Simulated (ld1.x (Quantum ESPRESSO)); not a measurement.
# Pseudopotential generation for Ni: PAW, PBEsol, part 2 of 2

Do these settings give a usable potential? It is generated, then checked for transferability, scattering, ghosts and hardness.

ld1.x (Quantum ESPRESSO) 7.5; PBEsol, scalar-relativistic. Step numbers count through all parts.

## 3. Testing the new file in other configurations

Input file Ni.test.in:

```
 &input
   title='Ni', zed=28., rel=1, dft='PBESOL', iswitch=2,
   config='[Ar] 3d8 4s2 4p0'
 /
 &test
   file_pseudo='Ni.UPF', nconf=8,
   configts(1)='3s2 3p6 3d8 4s2 4p0',
   configts(2)='3s2 3p6 3d8 4s1 4p0',
   configts(3)='3s2 3p6 3d8 4s0 4p0',
   configts(4)='3s2 3p6 3d7 4s0 4p0',
   configts(5)='3s1 3p6 3d8 4s2 4p0',
   configts(6)='3s2 3p6 3d8 4s0 4p2',
   configts(7)='3s2 3p6 3d9 4s0 4p0',
   configts(8)='3s2 3p5 3d8 4s2 4p0'
 /
```

On the command line:

```
$ ld1.x < Ni.test.in > Ni.test.out
```

Ni.test.out, the pseudopotential blocks:

```text
     ---------------------- Testing the pseudopotential ----------------------

     Ni
     scalar relativistic calculation

     atomic number is 28.00   valence charge is 18.00
     dft =SLA  PW   PSX  PSC   lsd =0 sic =0 latt =0  beta=0.20 tr2=1.0E-14
     mesh =1195 r(mesh) =  98.77016 xmin = -7.00 dx = 0.01250

     n l     nl             e AE (Ry)        e PS (Ry)    De AE-PS (Ry)
     1 0     3S   1( 2.00)       -8.14198       -8.14195       -0.00003
     2 1     3P   1( 6.00)       -5.23711       -5.23706       -0.00004
     3 2     3D   1( 8.00)       -0.65417       -0.65413       -0.00004
     2 0     4S   1( 2.00)       -0.41616       -0.41615       -0.00001
     3 1     4P   1( 0.00)       -0.08762       -0.08762       -0.00000

     eps = 2.6E-15  iter = 17

     Etot =   -3038.473244 Ry,   -1519.236622 Ha,  -41340.534517 eV
     Etotps =  -426.014878 Ry,    -213.007439 Ha,   -5796.227696 eV

     Ekin =     380.519291 Ry,     190.259646 Ha,    5177.228701 eV
     Encl =    -979.093423 Ry,    -489.546712 Ha,  -13321.244655 eV
     Ehrt =     296.362351 Ry,     148.181175 Ha,    4032.215199 eV
     Ecxc =    -123.803097 Ry,     -61.901548 Ha,   -1684.426941 eV
     (Ecc =      -0.000354 Ry,      -0.000177 Ha,      -0.004818 eV)

     ---------------------- End of pseudopotential test ----------------------

     ---------------------- Testing the pseudopotential ----------------------

     Ni
     scalar relativistic calculation

     atomic number is 28.00   valence charge is 18.00
     dft =SLA  PW   PSX  PSC   lsd =0 sic =0 latt =0  beta=0.20 tr2=1.0E-14
     mesh =1195 r(mesh) =  98.77016 xmin = -7.00 dx = 0.01250

     n l     nl             e AE (Ry)        e PS (Ry)    De AE-PS (Ry)
     1 0     3S   1( 2.00)       -8.81180       -8.81001       -0.00179
     2 1     3P   1( 6.00)       -5.90798       -5.90789       -0.00009
     3 2     3D   1( 8.00)       -1.31961       -1.32015        0.00054
     2 0     4S   1( 1.00)       -0.96845       -0.96814       -0.00030
     3 1     4P   1( 0.00)       -0.55314       -0.55288       -0.00026

     eps = 4.6E-15  iter = 14

     Etot =   -3037.787020 Ry,   -1518.893510 Ha,  -41331.197968 eV
     Etotps =  -425.328711 Ry,    -212.664355 Ha,   -5786.891916 eV
     dEtot_ae =       0.686224 Ry
     dEtot_ps =       0.686167 Ry,   Delta E=       0.000056 Ry

     Ekin =     379.742164 Ry,     189.871082 Ha,    5166.655344 eV
     Encl =    -966.391106 Ry,    -483.195553 Ha,  -13148.420827 eV
     Ehrt =     284.722752 Ry,     142.361376 Ha,    3873.850386 eV
     Ecxc =    -123.402520 Ry,     -61.701260 Ha,   -1678.976818 eV
     (Ecc =      -0.000354 Ry,      -0.000177 Ha,      -0.004818 eV)

     ---------------------- End of pseudopotential test ----------------------

     ---------------------- Testing the pseudopotential ----------------------

     Ni
     scalar relativistic calculation

     atomic number is 28.00   valence charge is 18.00
     dft =SLA  PW   PSX  PSC   lsd =0 sic =0 latt =0  beta=0.20 tr2=1.0E-14
     mesh =1195 r(mesh) =  98.77016 xmin = -7.00 dx = 0.01250

     n l     nl             e AE (Ry)        e PS (Ry)    De AE-PS (Ry)
     1 0     3S   1( 2.00)       -9.58546       -9.58139       -0.00407
     2 1     3P   1( 6.00)       -6.68239       -6.68192       -0.00047
     3 2     3D   1( 8.00)       -2.08291       -2.08396        0.00105
     2 0     4S   1( 0.00)       -1.57641       -1.57559       -0.00082
     3 1     4P   1( 0.00)       -1.08772       -1.08682       -0.00090

     eps = 9.6E-15  iter = 15

     Etot =   -3036.518386 Ry,   -1518.259193 Ha,  -41313.937317 eV
     Etotps =  -424.060504 Ry,    -212.030252 Ha,   -5769.637087 eV
     dEtot_ae =       1.954858 Ry
     dEtot_ps =       1.954374 Ry,   Delta E=       0.000484 Ry

     Ekin =     378.418576 Ry,     189.209288 Ha,    5148.647016 eV
     Encl =    -951.483457 Ry,    -475.741728 Ha,  -12945.591924 eV
     Ehrt =     271.995951 Ry,     135.997975 Ha,    3700.693436 eV
     Ecxc =    -122.991574 Ry,     -61.495787 Ha,   -1673.385615 eV
     (Ecc =      -0.000354 Ry,      -0.000177 Ha,      -0.004818 eV)

     ---------------------- End of pseudopotential test ----------------------

     ---------------------- Testing the pseudopotential ----------------------

     Ni
     scalar relativistic calculation

     atomic number is 28.00   valence charge is 18.00
     dft =SLA  PW   PSX  PSC   lsd =0 sic =0 latt =0  beta=0.20 tr2=1.0E-14
     mesh =1195 r(mesh) =  98.77016 xmin = -7.00 dx = 0.01250

     n l     nl             e AE (Ry)        e PS (Ry)    De AE-PS (Ry)
     1 0     3S   1( 2.00)      -11.04312      -11.04102       -0.00210
     2 1     3P   1( 6.00)       -8.12347       -8.12169       -0.00178
     3 2     3D   1( 7.00)       -3.45662       -3.45581       -0.00081
     2 0     4S   1( 0.00)       -2.43992       -2.43998        0.00006
     3 1     4P   1( 0.00)       -1.84973       -1.85342        0.00368

     eps = 8.5E-15  iter = 15

     Etot =   -3033.766837 Ry,   -1516.883419 Ha,  -41276.500594 eV
     Etotps =  -421.308394 Ry,    -210.654197 Ha,   -5732.192722 eV
     dEtot_ae =       4.706407 Ry
     dEtot_ps =       4.706484 Ry,   Delta E=      -0.000077 Ry

     Ekin =     376.457163 Ry,     188.228582 Ha,    5121.960634 eV
     Encl =    -925.790617 Ry,    -462.895309 Ha,  -12596.023033 eV
     Ehrt =     249.758603 Ry,     124.879301 Ha,    3398.138906 eV
     Ecxc =    -121.733543 Ry,     -60.866772 Ha,   -1656.269230 eV
     (Ecc =      -0.000354 Ry,      -0.000177 Ha,      -0.004818 eV)

     ---------------------- End of pseudopotential test ----------------------

     ---------------------- Testing the pseudopotential ----------------------

     Ni
     scalar relativistic calculation

     atomic number is 28.00   valence charge is 18.00
     dft =SLA  PW   PSX  PSC   lsd =0 sic =0 latt =0  beta=0.20 tr2=1.0E-14
     mesh =1195 r(mesh) =  98.77016 xmin = -7.00 dx = 0.01250

     n l     nl             e AE (Ry)        e PS (Ry)    De AE-PS (Ry)
     1 0     3S   1( 1.00)       -9.41915       -9.39526       -0.02388  !
     2 1     3P   1( 6.00)       -6.49896       -6.49124       -0.00772  !
     3 2     3D   1( 8.00)       -1.83955       -1.84332        0.00377
     2 0     4S   1( 2.00)       -1.11168       -1.11011       -0.00157
     3 1     4P   1( 0.00)       -0.64636       -0.64365       -0.00271

     eps = 3.0E-15  iter = 19

     Etot =   -3029.718043 Ry,   -1514.859021 Ha,  -41221.413939 eV
     Etotps =  -417.270113 Ry,    -208.635056 Ha,   -5677.249101 eV
     dEtot_ae =       8.755201 Ry
     dEtot_ps =       8.744765 Ry,   Delta E=       0.010436 Ry

     Ekin =     373.548372 Ry,     186.774186 Ha,    5082.384516 eV
     Encl =    -944.073303 Ry,    -472.036652 Ha,  -12844.771653 eV
     Ehrt =     275.669452 Ry,     137.834726 Ha,    3750.673961 eV
     Ecxc =    -122.414633 Ry,     -61.207316 Ha,   -1665.535926 eV
     (Ecc =      -0.000354 Ry,      -0.000177 Ha,      -0.004818 eV)

     ---------------------- End of pseudopotential test ----------------------

     ---------------------- Testing the pseudopotential ----------------------

     Ni
     scalar relativistic calculation

     atomic number is 28.00   valence charge is 18.00
     dft =SLA  PW   PSX  PSC   lsd =0 sic =0 latt =0  beta=0.20 tr2=1.0E-14
     mesh =1195 r(mesh) =  98.77016 xmin = -7.00 dx = 0.01250

     n l     nl             e AE (Ry)        e PS (Ry)    De AE-PS (Ry)
     1 0     3S   1( 2.00)       -8.41185       -8.41206        0.00021
     2 1     3P   1( 6.00)       -5.50764       -5.50807        0.00043
     3 2     3D   1( 8.00)       -0.91605       -0.91611        0.00006
     2 0     4S   1( 0.00)       -0.57760       -0.57743       -0.00017
     3 1     4P   1( 2.00)       -0.20744       -0.20740       -0.00004

     eps = 8.5E-15  iter = 17

     Etot =   -3037.771887 Ry,   -1518.885944 Ha,  -41330.992073 eV
     Etotps =  -425.313582 Ry,    -212.656791 Ha,   -5786.686080 eV
     dEtot_ae =       0.701357 Ry
     dEtot_ps =       0.701296 Ry,   Delta E=       0.000061 Ry

     Ekin =     379.423191 Ry,     189.711595 Ha,    5162.315498 eV
     Encl =    -972.906261 Ry,    -486.453130 Ha,  -13237.064020 eV
     Ehrt =     291.745439 Ry,     145.872720 Ha,    3969.398915 eV
     Ecxc =    -123.575951 Ry,     -61.787976 Ha,   -1681.336473 eV
     (Ecc =      -0.000354 Ry,      -0.000177 Ha,      -0.004818 eV)

     ---------------------- End of pseudopotential test ----------------------

     ---------------------- Testing the pseudopotential ----------------------

     Ni
     scalar relativistic calculation

     atomic number is 28.00   valence charge is 18.00
     dft =SLA  PW   PSX  PSC   lsd =0 sic =0 latt =0  beta=0.20 tr2=1.0E-14
     mesh =1195 r(mesh) =  98.77016 xmin = -7.00 dx = 0.01250

     n l     nl             e AE (Ry)        e PS (Ry)    De AE-PS (Ry)
     1 0     3S   1( 2.00)       -8.37906       -8.37325       -0.00580  !
     2 1     3P   1( 6.00)       -5.48645       -5.48540       -0.00105
     3 2     3D   1( 9.00)       -0.95142       -0.95203        0.00061
     2 0     4S   1( 0.00)       -0.83906       -0.83803       -0.00103
     3 1     4P   1( 0.00)       -0.46406       -0.46319       -0.00087

     eps = 5.8E-15  iter = 23

     Etot =   -3038.012846 Ry,   -1519.006423 Ha,  -41334.270486 eV
     Etotps =  -425.555956 Ry,    -212.777978 Ha,   -5789.983746 eV
     dEtot_ae =       0.460398 Ry
     dEtot_ps =       0.458922 Ry,   Delta E=       0.001476 Ry

     Ekin =     379.487185 Ry,     189.743593 Ha,    5163.186189 eV
     Encl =    -972.597800 Ry,    -486.298900 Ha,  -13232.867196 eV
     Ehrt =     291.507367 Ry,     145.753683 Ha,    3966.159777 eV
     Ecxc =    -123.952709 Ry,     -61.976354 Ha,   -1686.462517 eV
     (Ecc =      -0.000354 Ry,      -0.000177 Ha,      -0.004818 eV)

     ---------------------- End of pseudopotential test ----------------------

     ---------------------- Testing the pseudopotential ----------------------

     Ni
     scalar relativistic calculation

     atomic number is 28.00   valence charge is 18.00
     dft =SLA  PW   PSX  PSC   lsd =0 sic =0 latt =0  beta=0.20 tr2=1.0E-14
     mesh =1195 r(mesh) =  98.77016 xmin = -7.00 dx = 0.01250

     n l     nl             e AE (Ry)        e PS (Ry)    De AE-PS (Ry)
     1 0     3S   1( 2.00)       -9.40225       -9.39521       -0.00704  !
     2 1     3P   1( 5.00)       -6.48317       -6.47798       -0.00519  !
     3 2     3D   1( 8.00)       -1.82450       -1.82206       -0.00244
     2 0     4S   1( 2.00)       -1.11166       -1.11182        0.00016
     3 1     4P   1( 0.00)       -0.64662       -0.64692        0.00031

     eps = 8.9E-15  iter = 23

     Etot =   -3032.637809 Ry,   -1516.318905 Ha,  -41261.139389 eV
     Etotps =  -420.179831 Ry,    -210.089915 Ha,   -5716.837831 eV
     dEtot_ae =       5.835434 Ry
     dEtot_ps =       5.835047 Ry,   Delta E=       0.000387 Ry

     Ekin =     375.271687 Ry,     187.635843 Ha,    5105.831410 eV
     Encl =    -948.908147 Ry,    -474.454073 Ha,  -12910.553043 eV
     Ehrt =     275.917933 Ry,     137.958966 Ha,    3754.054719 eV
     Ecxc =    -122.461304 Ry,     -61.230652 Ha,   -1666.170916 eV
     (Ecc =      -0.000354 Ry,      -0.000177 Ha,      -0.004818 eV)

     ---------------------- End of pseudopotential test ----------------------
```

Excitation and ionisation energies from 3s2 3p6 3d8 4s2 4p0, with the error of the potential.

```tsv
valence configuration	charge	ΔE all-electron (eV)	error AE − PS (meV)
3s2 3p6 3d8 4s1 4p0	+1	9.337	+0.8
3s2 3p6 3d8 4s0 4p0	+2	26.597	+6.6
3s2 3p6 3d7 4s0 4p0	+3	64.034	-1.0
3s1 3p6 3d8 4s2 4p0	+1	119.121	+142
3s2 3p6 3d8 4s0 4p2	0	9.542	+0.8
3s2 3p6 3d9 4s0 4p0	+1	6.264	+20
3s2 3p5 3d8 4s2 4p0	+1	79.395	+5.3
```

## 4. Logarithmic derivatives

Taken from the files of the generation run. The phase is arctan(r·u′/u) with u = r·R, unwrapped, with energies in Ry. A pole is an energy at which the radial function vanishes at the test radius. The pseudo phase is shifted by a multiple of π to meet the all-electron one at the reference energy. Levels narrower than the energy grid can be missing from the poles. Left out: p, where the overlap operator is not positive , so their phases aren't trusted. The last column is the largest difference on the grid between −1 and +1 Ry.

| channel | radius (bohr) | reference (Ry) | poles AE | poles PS | window around the reference with phases within 0.05 rad (Ry) | largest difference near zero (rad) |
| --- | --- | --- | --- | --- | --- | --- |
| s | 1.61 | -0.42 | -7.90 | -7.90 | the whole range | 0.000 |
| d | 1.61 | -0.65 | 0.14 | 0.14 | the whole range | 0.000 |

Phases (rad) along the scan:

```
E (Ry)    d AE    d PS    s AE    s PS
-10.00   1.376   1.376   1.305   1.305
 -9.52   1.371   1.371   1.274   1.274
 -9.04   1.366   1.366   1.207   1.207
 -8.56   1.360   1.360   0.889   0.888
 -8.08   1.354   1.354  -1.427  -1.427
 -7.60   1.347   1.347  -1.666  -1.666
 -7.12   1.339   1.339  -1.728  -1.728
 -6.64   1.331   1.331  -1.761  -1.761
 -6.16   1.321   1.321  -1.784  -1.784
 -5.68   1.310   1.310  -1.804  -1.804
 -5.20   1.297   1.298  -1.823  -1.823
 -4.72   1.282   1.282  -1.842  -1.842
 -4.24   1.264   1.264  -1.862  -1.862
 -3.76   1.241   1.241  -1.884  -1.884
 -3.28   1.210   1.210  -1.909  -1.909
 -2.80   1.167   1.167  -1.938  -1.938
 -2.32   1.100   1.100  -1.973  -1.973
 -1.84   0.976   0.976  -2.016  -2.016
 -1.36   0.661   0.660  -2.070  -2.070
 -0.88  -0.407  -0.407  -2.140  -2.140
 -0.40  -1.292  -1.291  -2.235  -2.235
  0.08  -1.552  -1.552  -2.369  -2.369
  0.56  -1.670  -1.670  -2.562  -2.562
  1.04  -1.745  -1.745  -2.839  -2.839
  1.52  -1.805  -1.805  -3.199  -3.199
  2.00  -1.861  -1.861  -3.573  -3.573
  2.48  -1.920  -1.920  -3.876  -3.875
  2.96  -1.989  -1.988  -4.089  -4.089
  3.44  -2.075  -2.074  -4.237  -4.236
  3.92  -2.193  -2.189  -4.341  -4.340
  4.40  -2.363  -2.355  -4.417  -4.416
  4.88  -2.623  -2.605  -4.475  -4.474
```

## 5. Cutoff and ghost test in a Bessel basis

This step uses the generator's waves and projectors in a separate script. Basis: spherical Bessel functions vanishing at 20 bohr, q² up to the cutoff; potential fixed at the reference.

No cutoffs are read. The overlap operator is not positive in p (lowest eigenvalue -1.203), so the test is not defined there. The ghost test is not conclusive.

## 6. Summary of results

What follows sums up all 2 parts.

```
                                                quantity                              value
                                                 cutoffs                     not determined
                                            bound ghosts                     not determined
                            largest test error (AE − PS)  +142 meV, for 3s1 3p6 3d8 4s2 4p0
largest phase difference near zero energy, channels read                          0.000 rad
         lowest eigenvalue of the overlap (Bessel basis)                         -1.203 (p)
```

In words: The overlap operator is not positive definite in p, so a plane-wave run would break down once the basis is large enough. The worst unpolarised test, 3s1 3p6 3d8 4s2 4p0, is off by 142 meV on 119.1 eV; by total energies transferability rates as fair for so large an energy. That test lies far up in energy; among those under 40 eV, nearer to bonding, the largest error is 20 meV. No cutoffs are read. Ghosts could not be judged. Near zero energy the phases of the channels with partial waves that could be evaluated agree within 0.001 rad.

Run time: the calculation behind this took 4 s of wall time on one thread of Intel Xeon Platinum 8259CL. The machine was shared with other jobs.
